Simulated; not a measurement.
# B2Ru: which structure is lowest

Aim: relax 2 candidate structures of B2Ru by the same steps and rank them by energy.

Computed with an electronic-structure code (DFT PBE, scalar-relativistic, plane waves, PAW, unless a step's input says otherwise).

## Step 1: Starting point

It takes space group Fm-3m (No. 225, cubic). Conventional cell: a = 4.742 Å, b = 4.742 Å, c = 4.742 Å, α = 90.00°, β = 90.00°, γ = 90.00°. Around B (site symmetry -43m) lie 4 Ru at 2.05 Å. Ru (site symmetry m-3m) has 8 B at 2.05 Å as nearest neighbours.

Coordinates:

```xyz
3
Lattice="0.0000 2.3710 2.3710 2.3710 0.0000 2.3710 2.3710 2.3710 0.0000" Properties=species:S:1:pos:R:3 pbc="T T T"
B     1.1855    1.1855    1.1855
B     3.5565    3.5565    3.5565
Ru    0.0000    0.0000    0.0000
```

This is candidate A: fluorite type (Fm-3m, No. 225).

## Step 2: A first look at the start (candidate A)

Contents of input.yaml:

```yaml
crystal:
  lattice:
    - [0.0, 2.3709776407, 2.3709776407]
    - [2.3709776407, 0.0, 2.3709776407]
    - [2.3709776407, 2.3709776407, 0.0]
  atoms:
    - { symbol: B, position: [0.25, 0.25, 0.25] }
    - { symbol: B, position: [0.75, 0.75, 0.75] }
    - { symbol: Ru, position: [0.0, 0.0, 0.0] }
basis:
  ecutwfc: 420
kpoints:
  mp_grid: { grid: [6, 6, 6] }
hamiltonian:
  xc: pbe
scf:
  occupations: { method: gaussian, width: 0.1 }
  lower_state_search: "off"
output:
  forces: true
  stress: true
  eigenvalues: true
```

The run is started by

```sh
dft run input.yaml --threads 1 --pin off --max-ram 2560MiB --backend cpu --events-out ev --progress --plain --runs-dir out
```

The log of the run, shortened:

```text
Warning: RAYON_NUM_THREADS=1 ignored (pool sized by the plan → 1); use --threads N
[...]
Pseudopotentials: kind: paw
Pseudopotential: B, paw, valence charge 3, recommended cutoff 420 eV (normal), B.paw
Pseudopotential: Ru, paw, valence charge 16, recommended cutoff 420 eV (normal), Ru.paw
Functional definition: PBE
[...]
Crystal: 3 atoms, lattice volume = 26.657 Å³
Basis set: ecut = 420 eV, 531 PW (Γ), exchange–correlation on 48×48×48 points (8 copies of the dense FFT grid, shifted against one another)
Bands: 15, of which v1, the nominal top of the filled ones, is band 11 counted from 1 (10 counted from 0)
Symmetry: 48 space group operations
Space group: Fm-3m (ITA 225), of the structure as read, at distance tolerance 3.0e-5 Å
[...]
SCF converged after 6 iterations
Free energy (F): -6188.173197 eV
[...]
E sigma→0 (E₀):  -6188.165763 eV
Entropy (-TS):   -0.014867 eV (-4.956 meV/atom)
Fermi energy:    18.005250 eV
[...]
--- Forces (eV/Å), atoms counted from 1 ---
  atom   1  B      0.00000000     0.00000000    -0.00000000
  atom   2  B      0.00000000    -0.00000000    -0.00000000
  atom   3  Ru    -0.00000000     0.00000000    -0.00000000
[...]
--- Stress (GPa, compression-positive) ---
       47.090133       0.000000       0.000000
        0.000000      47.090133       0.000000
       -0.000000      -0.000000      47.090133
  P = ⅓ Tr σ = 47.0901 GPa (470.901 kbar)
--- Band table (eV; the first three rows and the last of 16) ---
  k-point 0: bands = ["-55.1555", "-25.2758", "-25.2758", "-25.2758", "4.5954", "10.7331", "10.7331", "10.7331", "15.3931", "15.3931", "19.2278", "22.6385", "22.6385", "22.6385", "26.6362"]
[...]
```

Wall time 0.59 s (1 thread of Arm Neoverse V2, shared host); peak memory 0.26 GiB.

From the probe: pressure 47.1 GPa, largest force 0.00 eV/Å, gap on this mesh none (metal). Stress or forces are large, so a loose relaxation on a coarse mesh comes first.

## Step 3: Rough relaxation on the coarse mesh (candidate A)

input.yaml, as its differences from that of step 2:

```diff
@@ -22 +22,6 @@
   eigenvalues: true
+relax:
+  adjacent_minimum: "off"
+  f_tol: 0.04
+  max_steps: 70
+  cell: { stress_tol: 0.4 }
```

The run is started by

```sh
dft run input.yaml --threads 1 --pin off --max-ram 2560MiB --backend cpu --events-out ev --progress --plain --runs-dir out
```

The log of the run:

```text
Warning: RAYON_NUM_THREADS=1 ignored (pool sized by the plan → 1); use --threads N
Engine: dft, aarch64-unknown-linux-gnu
[... 4 set-up lines as earlier in the session ...]
  parameter kappa = 0.804
  parameter beta = 0.06672455060314922
  exchange = pbe_x(kappa = kappa, mu = beta*pi^2/3)
  correlation = pbe_c(beta = beta)
Crystal: 3 atoms, lattice volume = 26.657 Å³
Basis set: ecut = 420 eV, 531 PW (Γ), exchange–correlation on 48×48×48 points (8 copies of the dense FFT grid, shifted against one another)
Bands: 15, of which v1, the nominal top of the filled ones, is band 11 counted from 1 (10 counted from 0)
[... 2 set-up lines as earlier in the session ...]
k-points: 16 of 216
Non-local potential: B, projectors of the file, l = 0: 2, l = 1: 2, l = 2: 1
Non-local potential: Ru, projectors of the file, l = 0: 3, l = 1: 2, l = 2: 2, l = 3: 1
PAW form: soft (Blöchl's): semilocal exchange-correlation on the pseudo side does not see the compensation charge
PAW one-centre angular grid: B, 110 points (default); XC on 64 Gauss nodes
PAW one-centre angular grid: Ru, 590 points (default); XC on 64 Gauss nodes
Initial density: superposition of atomic densities (neutral atoms: chi_scale 0, normalization atom), corrected by the library's trained network
Initial wavefunctions: pseudopotential atomic-orbital guess
Functional: x = pbe(κ = 0.804, μ = 0.2195149727645171), c = pbe(β = 0.06672455060314922)
SCF iter   1: F=—  HF=-6188.196406 eV  |F-HF|=—  |Δ(HF+E_count)|=         —  Δρ=1.61e-2  dr2=8.58e-2  ethr=1.77e-3  ⟨swp⟩=5.2  Hψ=1294  notcnv=0
preconditioner: auto → none  [metal: Δε(μ)=0.041 eV  Ē_g=9.366 eV  σ=0.100 eV  W_gap=0.23  n_scr=8 (ndim 8)  ℏωp=26.9 eV  f_vac=0.000  D(μ)=2.66/eV (n_scr^D=26)  sad-step TF]
SCF iter   2: F=—  HF=-6188.181070 eV  |F-HF|=—  |Δ(HF+E_count)|=   1.53e-2  Δρ=9.54e-3  dr2=3.06e-2  ethr=3.90e-4  ⟨swp⟩=1.1  Hψ=369  notcnv=0
SCF iter   3: F=—  HF=-6188.173221 eV  |F-HF|=—  |Δ(HF+E_count)|=   7.85e-3  Δρ=6.75e-4  dr2=1.02e-4  ethr=1.39e-4  ⟨swp⟩=2.2  Hψ=360  notcnv=0
SCF iter   4: F=—  HF=-6188.173195 eV  |F-HF|=—  |Δ(HF+E_count)|=   2.61e-5  Δρ=1.16e-4  dr2=1.19e-6  ethr=4.62e-7  ⟨swp⟩=2.1  Hψ=405  notcnv=0
SCF iter   5: F=—  HF=-6188.173197 eV  |F-HF|=—  |Δ(HF+E_count)|=   2.15e-6  Δρ=2.67e-5  dr2=1.31e-7  ethr=5.40e-9  ⟨swp⟩=2.2  Hψ=387  notcnv=0
SCF iter   6: F=-6188.173197 eV  HF=-6188.173197 eV  |F-HF|=1.34e-10  |Δ(HF+E_count)|=   4.56e-9  Δρ=2.09e-6  dr2=2.71e-10  ethr=4.55e-10  ⟨swp⟩=5.9  Hψ=964  notcnv=0
SCF 1 converged in 6 iterations: F = -6188.173197 eV  dr2 = 2.71e-10
relax step   1: F+E_penalty+E_count = -6188.17319673 eV  Δ(F+E_penalty+E_count) = +0.000e0 eV  max|allowed force component| = 4.626e-17 eV/Å  Δτ_max = 0.0000 Å  P = +47.090 GPa  Ω = 26.657 Å³  (6 SCF iters, dr2 threshold 1.00e-7 eV, accepted)
Crystal: 3 atoms, lattice volume = 29.728 Å³
Basis set: ecut = 420 eV, 561 PW (Γ), exchange–correlation on 48×48×48 points (8 copies of the dense FFT grid, shifted against one another)
Initial density: handed on by an earlier stage of this run
Initial wavefunctions: those handed on with the density
iter 1 solved again at ethr=6.68e-4 eV; its pass at ethr=3.10e-3 eV (dr2=1.47e-1 eV) is discarded
SCF iter   1: F=—  HF=-6188.711709 eV  |F-HF|=—  |Δ(HF+E_count)|=         —  Δρ=1.91e-2  dr2=1.48e-1  ethr=6.68e-4  ⟨swp⟩=1.0  Hψ=1497  notcnv=0
preconditioner: auto → Kerker (q_TF=auto, 2.595 Å⁻¹)  [metal: Δε(μ)=0.020 eV  Ē_g=8.500 eV  σ=0.100 eV  W_gap=0.11  n_scr=14 (ndim 8)  ℏωp=25.5 eV  f_vac=0.006  D(μ)=2.46/eV (n_scr^D=26)]
SCF iter   2: F=—  HF=-6188.681809 eV  |F-HF|=—  |Δ(HF+E_count)|=   2.99e-2  Δρ=7.01e-3  dr2=1.19e-2  ethr=6.68e-4  ⟨swp⟩=2.1  Hψ=378  notcnv=0
SCF iter   3: F=—  HF=-6188.680548 eV  |F-HF|=—  |Δ(HF+E_count)|=   1.26e-3  Δρ=3.94e-3  dr2=4.62e-3  ethr=5.43e-5  ⟨swp⟩=1.7  Hψ=289  notcnv=0
SCF iter   4: F=—  HF=-6188.680138 eV  |F-HF|=—  |Δ(HF+E_count)|=   4.10e-4  Δρ=8.61e-4  dr2=3.02e-4  ethr=2.10e-5  ⟨swp⟩=2.9  Hψ=436  notcnv=0
SCF iter   5: F=—  HF=-6188.680311 eV  |F-HF|=—  |Δ(HF+E_count)|=   1.72e-4  Δρ=1.87e-4  dr2=7.17e-6  ethr=1.37e-6  ⟨swp⟩=2.6  Hψ=396  notcnv=0
SCF iter   6: F=—  HF=-6188.680322 eV  |F-HF|=—  |Δ(HF+E_count)|=   1.11e-5  Δρ=8.10e-5  dr2=2.52e-6  ethr=3.26e-8  ⟨swp⟩=2.0  Hψ=367  notcnv=0
SCF iter   7: F=-6188.680322 eV  HF=-6188.680322 eV  |F-HF|=5.25e-8  |Δ(HF+E_count)|=   6.40e-7  Δρ=1.30e-5  dr2=5.33e-8  ethr=1.36e-9  ⟨swp⟩=3.1  Hψ=958  notcnv=0
SCF 2 converged in 7 iterations: F = -6188.680322 eV  dr2 = 5.33e-8
relax step   2: F+E_penalty+E_count = -6188.68032239 eV  Δ(F+E_penalty+E_count) = -5.071e-1 eV  max|allowed force component| = 3.454e-16 eV/Å  Δτ_max = 0.0000 Å  P = +9.498 GPa  Ω = 29.728 Å³  energy of the carried Pulay correction = -4.523e-3 eV  (7 SCF iters, dr2 threshold 3.00e-7 eV, accepted)
Crystal: 3 atoms, lattice volume = 30.618 Å³
Basis set: ecut = 420 eV, 609 PW (Γ), exchange–correlation on 48×48×48 points (8 copies of the dense FFT grid, shifted against one another)
iter 1 solved again at ethr=4.60e-5 eV; its pass at ethr=3.10e-3 eV (dr2=1.01e-2 eV) is discarded
SCF iter   1: F=—  HF=-6188.711971 eV  |F-HF|=—  |Δ(HF+E_count)|=         —  Δρ=5.03e-3  dr2=1.09e-2  ethr=4.60e-5  ⟨swp⟩=1.0  Hψ=1449  notcnv=0
preconditioner: auto → Kerker (q_TF=auto, 2.582 Å⁻¹)  [metal: Δε(μ)=0.037 eV  Ē_g=8.217 eV  σ=0.100 eV  W_gap=0.20  n_scr=14 (ndim 8)  ℏωp=25.1 eV  f_vac=0.001  D(μ)=2.81/eV (n_scr^D=26)]
SCF iter   2: F=—  HF=-6188.709824 eV  |F-HF|=—  |Δ(HF+E_count)|=   2.15e-3  Δρ=1.75e-3  dr2=7.53e-4  ethr=4.60e-5  ⟨swp⟩=2.4  Hψ=337  notcnv=0
SCF iter   3: F=—  HF=-6188.709746 eV  |F-HF|=—  |Δ(HF+E_count)|=   7.87e-5  Δρ=9.66e-4  dr2=2.85e-4  ethr=3.42e-6  ⟨swp⟩=1.8  Hψ=297  notcnv=0
SCF iter   4: F=—  HF=-6188.709723 eV  |F-HF|=—  |Δ(HF+E_count)|=   2.25e-5  Δρ=2.86e-4  dr2=3.55e-5  ethr=1.30e-6  ⟨swp⟩=2.1  Hψ=402  notcnv=0
SCF iter   5: F=—  HF=-6188.709731 eV  |F-HF|=—  |Δ(HF+E_count)|=   7.47e-6  Δρ=4.72e-5  dr2=8.17e-7  ethr=1.62e-7  ⟨swp⟩=2.3  Hψ=336  notcnv=0
SCF iter   6: F=-6188.709732 eV  HF=-6188.709732 eV  |F-HF|=1.77e-9  |Δ(HF+E_count)|=   8.95e-7  Δρ=1.48e-5  dr2=8.55e-8  ethr=1.36e-9  ⟨swp⟩=5.0  Hψ=1122  notcnv=0
SCF 3 converged in 6 iterations: F = -6188.709732 eV  dr2 = 8.55e-8
relax step   3: F+E_penalty+E_count = -6188.70973155 eV  Δ(F+E_penalty+E_count) = -2.941e-2 eV  max|allowed force component| = 3.762e-16 eV/Å  Δτ_max = 0.0000 Å  P = +1.712 GPa  Ω = 30.618 Å³  energy of the carried Pulay correction = -5.744e-3 eV  (6 SCF iters, dr2 threshold 3.00e-7 eV, accepted)
Crystal: 3 atoms, lattice volume = 30.821 Å³
iter 1 solved again at ethr=2.40e-6 eV; its pass at ethr=3.10e-3 eV (dr2=5.28e-4 eV) is discarded
SCF iter   1: F=—  HF=-6188.710696 eV  |F-HF|=—  |Δ(HF+E_count)|=         —  Δρ=1.11e-3  dr2=5.35e-4  ethr=2.40e-6  ⟨swp⟩=2.4  Hψ=1409  notcnv=0
preconditioner: auto → Kerker (q_TF=auto, 2.579 Å⁻¹)  [metal: Δε(μ)=0.024 eV  Ē_g=8.153 eV  σ=0.100 eV  W_gap=0.14  n_scr=14 (ndim 8)  ℏωp=25.0 eV  f_vac=0.001  D(μ)=2.89/eV (n_scr^D=26)]
SCF iter   2: F=—  HF=-6188.710591 eV  |F-HF|=—  |Δ(HF+E_count)|=   1.04e-4  Δρ=3.82e-4  dr2=3.64e-5  ethr=2.40e-6  ⟨swp⟩=2.4  Hψ=327  notcnv=0
SCF iter   3: F=—  HF=-6188.710595 eV  |F-HF|=—  |Δ(HF+E_count)|=   3.23e-6  Δρ=2.12e-4  dr2=1.39e-5  ethr=1.66e-7  ⟨swp⟩=1.1  Hψ=255  notcnv=0
SCF iter   4: F=—  HF=-6188.710593 eV  |F-HF|=—  |Δ(HF+E_count)|=   1.31e-6  Δρ=5.12e-5  dr2=9.91e-7  ethr=6.30e-8  ⟨swp⟩=2.8  Hψ=423  notcnv=0
SCF iter   5: F=-6188.710594 eV  HF=-6188.710594 eV  |F-HF|=2.74e-8  |Δ(HF+E_count)|=   5.27e-7  Δρ=1.57e-5  dr2=7.57e-8  ethr=1.36e-9  ⟨swp⟩=5.1  Hψ=1114  notcnv=0
SCF 4 converged in 5 iterations: F = -6188.710594 eV  dr2 = 7.57e-8
relax step   4: F+E_penalty+E_count = -6188.71059384 eV  Δ(F+E_penalty+E_count) = -8.623e-4 eV  max|allowed force component| = 3.377e-16 eV/Å  Δτ_max = 0.0000 Å  P = +0.089 GPa  Ω = 30.821 Å³  energy of the carried Pulay correction = -6.017e-3 eV  (5 SCF iters, dr2 threshold 3.00e-7 eV, accepted)
Initial wavefunctions: pseudopotential atomic-orbital guess (no wavefunctions were taken with the density)
iter 1 solved again at ethr=4.06e-8 eV; its pass at ethr=3.10e-3 eV (dr2=8.93e-6 eV) is discarded
SCF iter   1: F=—  HF=-6188.718333 eV  |F-HF|=—  |Δ(HF+E_count)|=         —  Δρ=5.56e-4  dr2=9.48e-6  ethr=4.06e-8  ⟨swp⟩=3.3  Hψ=1959  notcnv=0
preconditioner: auto → Kerker (q_TF=auto, 2.579 Å⁻¹)  [metal: Δε(μ)=0.021 eV  Ē_g=8.148 eV  σ=0.100 eV  W_gap=0.12  n_scr=14 (ndim 8)  ℏωp=25.0 eV  f_vac=0.000  D(μ)=2.91/eV (n_scr^D=26)]
SCF iter   2: F=—  HF=-6188.718533 eV  |F-HF|=—  |Δ(HF+E_count)|=   2.00e-4  Δρ=2.91e-4  dr2=2.01e-6  ethr=4.06e-8  ⟨swp⟩=2.6  Hψ=353  notcnv=0
SCF iter   3: F=—  HF=-6188.718600 eV  |F-HF|=—  |Δ(HF+E_count)|=   6.75e-5  Δρ=6.86e-5  dr2=2.66e-7  ethr=9.13e-9  ⟨swp⟩=2.0  Hψ=332  notcnv=0
SCF iter   4: F=—  HF=-6188.718603 eV  |F-HF|=—  |Δ(HF+E_count)|=   2.82e-6  Δρ=6.35e-6  dr2=4.89e-9  ethr=1.21e-9  ⟨swp⟩=2.2  Hψ=374  notcnv=0
SCF iter   5: F=-6188.718603 eV  HF=-6188.718603 eV  |F-HF|=9.28e-11  |Δ(HF+E_count)|=   2.15e-8  Δρ=1.00e-6  dr2=4.23e-10  ethr=8.73e-12  ⟨swp⟩=4.1  Hψ=823  notcnv=0
SCF 5 converged in 5 iterations: F = -6188.718603 eV  dr2 = 4.23e-10
relax step   5: F+E_penalty+E_count = -6188.71860297 eV  Δ(F+E_penalty+E_count) = -8.009e-3 eV  max|allowed force component| = 3.022e-16 eV/Å  Δτ_max = 0.0000 Å  P = +0.295 GPa  Ω = 30.821 Å³  stress off target by 2.95e-1 GPa  SCF on the basis re-selected at this cell (its energy is not comparable with the rows above)  (5 SCF iters)
basis re-selected at this cell: Δ(F+E_penalty+E_count) = -8.009e-3 eV, ΔP = +0.206 GPa vs the last step (what re-selecting the basis moved, of the pressure what is left beyond the Pulay correction that the steps carried, after the strain that the cell walked since its last selection, with what the two solves' SCF thresholds leave and, on support functions, any second-order correction that the steps lacked; it is no measure of the basis error at this ecutwfc). This SCF's stress stands 2.95e-1 GPa from its target on what of the cell is left free (relax.cell.stress_tol is 4.00e-1 GPa) and its largest allowed force component is 3.02e-16 eV/Å (relax.f_tol is 4.00e-2 eV/Å): within both
SCF converged after 5 iterations
Free energy (F): -6188.718603 eV
Harris-Foulkes:  -6188.718603 eV  (|F-HF|=9.28e-11)
Internal energy: -6188.704061 eV  (E = F + TS)
E sigma→0 (E₀):  -6188.711332 eV
Entropy (-TS):   -0.014542 eV (-4.847 meV/atom)
Fermi energy:    14.887504 eV
--- Per-component energies (eV) ---
  E_band       = -142.098456
  E_kinetic    = 606.967498
  E_local      = -1871.975056  (includes V_loc(G=0)·N_el)
  E_nonlocal   = 368.337323
  E_hartree    = 648.128654
  E_xc         = -253.261505
  E_vxc        = -313.605272  (∫ρ·V_xc dr)
  E_paw        = -3618.468845  (= ΣΔE_a)
  E_vpaw       = -228.080701  (= ΣTr[D̂ρ^β])
  E_aug_tail   = -0.000188  (compensation charges beyond the density's cutoff)
  E_ewald      = -2068.431943
  E_smearing   = -0.014542  (= −TS)
  E_closure    = 0.000000  (closes the sum)
  Σ components = -6188.718603   (vs F -6188.718603, Δ=0.00e0)
--- Forces (eV/Å), atoms counted from 1 ---
  atom   1  B      0.00000000     0.00000000     0.00000000
  atom   2  B     -0.00000000    -0.00000000    -0.00000000
  atom   3  Ru    -0.00000000     0.00000000    -0.00000000
  max |Σ_I F_I| component: 9.25e-18 eV/Å
--- Stress (GPa, compression-positive) ---
        0.295391       0.000000       0.000000
        0.000000       0.295391       0.000000
        0.000000       0.000000       0.295391
  P = ⅓ Tr σ = 0.2954 GPa (2.954 kbar)
--- Band table (eV; the first three rows and the last of 16) ---
  k-point 0: bands = ["-57.9278", "-27.9937", "-27.9937", "-27.9937", "2.7332", "8.8542", "8.8542", "8.8542", "12.8640", "12.8640", "15.4547", "19.4196", "19.4196", "19.4196", "22.3772"]
  k-point 1: bands = ["-57.9266", "-28.0145", "-27.9972", "-27.9972", "3.2194", "8.3923", "9.1260", "9.1260", "12.6301", "12.6301", "16.2871", "18.3297", "19.1577", "19.1577", "20.3055"]
  k-point 2: bands = ["-57.9240", "-28.0559", "-28.0043", "-28.0043", "4.4652", "7.6228", "9.5953", "9.5953", "12.6946", "12.6946", "14.9028", "17.2585", "17.2585", "17.4249", "20.8009"]
  k-point 15: bands = ["-57.9210", "-28.0613", "-28.0391", "-28.0282", "7.2851", "7.5059", "8.2304", "10.4150", "12.4440", "12.5633", "12.6082", "14.0857", "15.7973", "21.0244", "21.3941"]
--- Relaxed structure (4 steps of the walk, 4 accepted, 1 SCFs on fresh bases) ---
  F+E_penalty+E_count = -6188.71860297 eV   max|allowed force component| = 3.022e-16 eV/Å   (the final SCF, on the basis selected at the relaxed cell)
  cell:  # Å, volume = 30.8208 Å³
    - [5.588986198582349e-34, 2.4885005639348257, 2.4885005639348257]
    - [2.4885005639348257, 9.999667614557595e-34, 2.4885005639348257]
    - [2.4885005639348257, 2.4885005639348257, 8.120749177427345e-35]
  atoms:
    - { symbol: B, position: [0.25, 0.25, 0.25] }
    - { symbol: B, position: [0.75, 0.75, 0.75] }
    - { symbol: Ru, position: [2.795079686464657e-34, -4.6058174853650705e-34, -1.1648515746820416e-34] }
```

Run time: 2.9 s. Hardware: 1 thread of Arm Neoverse V2, shared host; peak memory 0.28 GiB.

Relaxation path:

```
step  energy from step 1 (eV/cell)  largest force component (eV/Å)  pressure (GPa)  volume (Å³)
   1                        0.0000                          0.0000           47.09        26.66
   2                       -0.5071                          0.0000            9.50        29.73
   3                       -0.5365                          0.0000            1.71        30.62
   4                       -0.5374                          0.0000            0.09        30.82
   5                       -0.5454                          0.0000            0.30        30.82
```

Step 1 is the start. Step 5 repeats the geometry before it on a plane-wave basis chosen anew for that cell, so its energy need not be comparable with the rows above.

Lengths and angles in the start's conventional setting:

|  | before | after | change |
| --- | --- | --- | --- |
| a (Å) | 4.742 | 4.977 | +5.0 % |
| b (Å) | 4.742 | 4.977 | +5.0 % |
| c (Å) | 4.742 | 4.977 | +5.0 % |
| volume (Å³/atom) | 8.89 | 10.27 | +15.6 % |
| shortest distance (Å) | 2.053 | 2.155 | +5.0 % |
| space group (0.01 Å) | Fm-3m | Fm-3m | same |

The run keeps the 48 symmetry operations of the start, so it could not have lowered the symmetry.

## Step 4: Relaxing cell and atoms (candidate A)

Contents of input.yaml:

```yaml
crystal:
  lattice:
    - [0.0, 2.4885005639, 2.4885005639]
    - [2.4885005639, 0.0, 2.4885005639]
    - [2.4885005639, 2.4885005639, 0.0]
  atoms:
    - { symbol: B, position: [0.25, 0.25, 0.25] }
    - { symbol: B, position: [0.75, 0.75, 0.75] }
    - { symbol: Ru, position: [0.0, 0.0, 0.0] }
basis:
  ecutwfc: 420
kpoints:
  mp_grid: { grid: [16, 16, 16] }
hamiltonian:
  xc: pbe
scf:
  occupations: { method: gaussian, width: 0.1 }
output:
  forces: true
  stress: true
  eigenvalues: true
relax:
  adjacent_minimum: "off"
  f_tol: 0.01
  max_steps: 80
  cell: { stress_tol: 0.05 }
```

The run is started by

```sh
dft run input.yaml --threads 1 --pin off --max-ram 2560MiB --backend cpu --events-out ev --progress --plain --runs-dir out
```

The log of the run, shortened:

```text
Warning: RAYON_NUM_THREADS=1 ignored (pool sized by the plan → 1); use --threads N
[...]
[... 4 set-up lines as earlier in the session ...]
[...]
Crystal: 3 atoms, lattice volume = 30.821 Å³
[...]
  cell:  # Å, volume = 30.8477 Å³
    - [-1.1783047826071052e-34, 2.4892265385197363, 2.4892265385197363]
    - [2.4892265385197363, 1.2738430082238974e-35, 2.4892265385197363]
    - [2.4892265385197363, 2.4892265385197363, -6.687675793175461e-35]
  atoms:
    - { symbol: B, position: [0.24999999999999997, 0.24999999999999997, 0.24999999999999997] }
    - { symbol: B, position: [0.7499999999999999, 0.7499999999999999, 0.7499999999999999] }
    - { symbol: Ru, position: [1.2294230542368815e-35, 6.0463428896895644e-37, -1.4108133409275686e-36] }
```

Wall time 10 s (1 thread of Arm Neoverse V2, shared host); peak memory 0.35 GiB.

The steps of the relaxation:

```csv
step,E - E(step 1) (eV/cell),largest force component (eV/Å),pressure (GPa),volume (Å³)
1,0.0000,0.0000,0.23,30.82
2,0.0000,0.0000,0.02,30.85
3,0.0000,0.0000,0.02,30.85
```

Step 1 is the start. Step 3 repeats the geometry before it on a plane-wave basis chosen anew for that cell, so its energy need not be comparable with the rows above.

Lengths and angles in the start's conventional setting:

|  | before | after | change |
| --- | --- | --- | --- |
| a (Å) | 4.977 | 4.978 | 0.0 % |
| b (Å) | 4.977 | 4.978 | 0.0 % |
| c (Å) | 4.977 | 4.978 | 0.0 % |
| volume (Å³/atom) | 10.27 | 10.28 | +0.1 % |
| shortest distance (Å) | 2.155 | 2.156 | 0.0 % |
| space group (0.01 Å) | Fm-3m | Fm-3m | same |

The run keeps the 48 symmetry operations of the start, so it could not have lowered the symmetry.

## Step 5: Candidate B: Hg2Rh type (P4/mmm, No. 123)

Symmetry: P4/mmm, No. 123, tetragonal system. The conventional cell has a = 3.435 Å, b = 3.435 Å, c = 2.263 Å, α = 90.00°, β = 90.00°, γ = 90.00°. B (site symmetry mmm) is surrounded by 4 Ru at 2.06 Å. Around Ru (site symmetry 4/mmm) lie 8 B at 2.06 Å and 2 Ru at 2.26 Å.

```
CELL_PARAMETERS angstrom
3.43531 0.00000 0.00000
0.00000 3.43531 0.00000
0.00000 0.00000 2.26304
ATOMIC_POSITIONS crystal
B 0.00000 0.50000 0.50000
B 0.50000 0.00000 0.50000
Ru 0.00000 0.00000 0.00000
```

## Step 6: Quick check of gap, pressure and forces (candidate B)

Contents of input.yaml:

```yaml
crystal:
  lattice:
    - [3.4353146498, 0.0, 0.0]
    - [0.0, 3.4353146498, 0.0]
    - [0.0, 0.0, 2.2630352274]
  atoms:
    - { symbol: B, position: [0.0, 0.5, 0.5] }
    - { symbol: B, position: [0.5, 0.0, 0.5] }
    - { symbol: Ru, position: [0.0, 0.0, 0.0] }
basis:
  ecutwfc: 420
kpoints:
  mp_grid: { grid: [6, 6, 8] }
hamiltonian:
  xc: pbe
scf:
  occupations: { method: gaussian, width: 0.1 }
  lower_state_search: "off"
output:
  forces: true
  stress: true
  eigenvalues: true
```

The run is started by

```sh
dft run input.yaml --threads 1 --pin off --max-ram 2560MiB --backend cpu --events-out ev --progress --plain --runs-dir out
```

The log of the run, shortened:

```text
Warning: RAYON_NUM_THREADS=1 ignored (pool sized by the plan → 1); use --threads N
[...]
[... 4 set-up lines as earlier in the session ...]
[...]
Crystal: 3 atoms, lattice volume = 26.707 Å³
[...]
  atom   3  Ru     0.00000000     0.00000000     0.00000000
[...]
--- Stress (GPa, compression-positive) ---
       40.925229       0.000000       0.000000
        0.000000      40.925229       0.000000
        0.000000       0.000000     162.308512
  P = ⅓ Tr σ = 81.3863 GPa (813.863 kbar)
--- Band table (eV; the first three rows and the last of 50) ---
  k-point 0: bands = ["-55.5659", "-25.6787", "-25.6787", "-24.4388", "4.6479", "8.7094", "10.7565", "14.7531", "14.7531", "14.8232", "18.1675", "18.1675", "22.0291", "22.0291", "24.5491"]
[...]
```

It took 1.2 s on 1 thread of Arm Neoverse V2, shared host; peak memory 0.28 GiB.

From the probe: pressure 81.4 GPa, largest force 0.00 eV/Å, gap on this mesh none (metal). Stress or forces are large, so a loose relaxation on a coarse mesh comes first.

(Continued in part 2 of 3.)
